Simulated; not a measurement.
**RuGe+ (quartet): inputs that go wrong**

3 inputs are run for RuGe+ (quartet) as typed; the log has to tell whether the result can be used and what must change.

Program: an electronic-structure code, Gaussian basis. Level of theory: the settings change from run to run. These are calculated values, not measurements.

12 further runs of the same task are left out: 2 that didn't finish, 10 set aside as unsound or not needed.

### Step 1. What is computed

The geometry is a PBE0/def2-TZVP stationary point (not a proven minimum) of the parent state, kept for this charge and spin. No spin-orbit coupling is included. Elements past krypton take def2 core potentials. 

2 atoms, charge 1, spin multiplicity 4.

Atoms are counted from 1 here; the program's logs count them from 0.

Bond lengths: Ru1–Ge2 2.274 Å.

### Step 2. Input 1

Input file in.yaml:

```yaml
crystal:
  periodic: [false, false, false]
  atoms:
    - {symbol: Ru, position_ang: [0.000000, 0.000000, 0.000000]}
    - {symbol: Ge, position_ang: [0.000000, 0.000000, 2.274400]}
basis:
  gaussian: {orbitals: def2-mTZVP}
total_charge: 1
magnetization: {spin_polarized: false, initial_magnetization: 3}
correlation: {method: fic_mrcisd_q, electrons: outside_noble_gas, active_space: {window: {electrons: 5, orbitals: 5}, places: [1, 2]}}
```

Started as:

```
> dft run in.yaml --threads 1 --pin off --events-out ev --progress --plain --max-ram 2393MiB
```

Log:

```text
Error: invalid value for `correlation.active_space`: name one of window, places and ras
```

Run time: 0.03 s. Hardware: 1 thread of Arm Neoverse V2, shared host.

Diagnosis: The run was refused. The active space is defined twice. Cure: keep one definition.

### Step 3. Input 2

Input file in.yaml:

```yaml
crystal:
  periodic: [false, false, false]
  atoms:
    - {symbol: Ru, position_ang: [0.000000, 0.000000, 0.000000]}
    - {symbol: Ge, position_ang: [0.000000, 0.000000, 2.274400]}
basis:
  gaussian: {orbitals: def2-SVP}
total_charge: 1
correlation: {method: sc_nevpt2, electrons: outside_noble_gas, active_space: {window: {electrons: 5, orbitals: 5}}}
magnetization: {spin_polarized: true, initial_magnetization: 3}
```

Same command.

Log:

```text
Error: invalid value for `correlation.active_space`: it starts from restricted Hartree–Fock orbitals; set hamiltonian.xc: hf without magnetization.spin_polarized
```

Wall time 0.03 s (1 thread of Arm Neoverse V2, shared host).

What is wrong: The run was refused. An active space is asked on unrestricted orbitals. To mend it, drop spin_polarized: true.

### Step 4. Input 3

Input file in.yaml:

```yaml
crystal:
  periodic: [false, false, false]
  atoms:
    - {symbol: Ru, position_ang: [0.000000, 0.000000, 0.000000]}
    - {symbol: Ge, position_ang: [0.000000, 0.000000, 2.274400]}
basis:
  gaussian: {orbitals: def2-SVP}
total_charge: 1
magnetization: {spin_polarized: false, initial_magnetization: 3}
correlation: {active_space: {window: {electrons: 5, orbitals: 5}, places: [1, 2]}}
accuracy: high
```

Same command.

Log:

```text
Error: invalid value for `correlation.active_space`: name one of window, places and ras
```

Wall time 0.03 s (1 thread of Arm Neoverse V2, shared host).

What is wrong: The run was refused. The active space is defined twice. Cure: keep one definition.

### Step 5. Summary

| input | level | ended | cause | time |
| --- | --- | --- | --- | --- |
| 1 | MRCISD+Q(5,5)/def2-mTZVP | refused | the active space is defined twice | 0.03 s |
| 2 | NEVPT2(5,5)/def2-SVP | refused | an active space is asked on unrestricted orbitals | 0.03 s |
| 3 | CASSCF(5,5)/def2-SVP | refused | the active space is defined twice | 0.03 s |

3 refused.
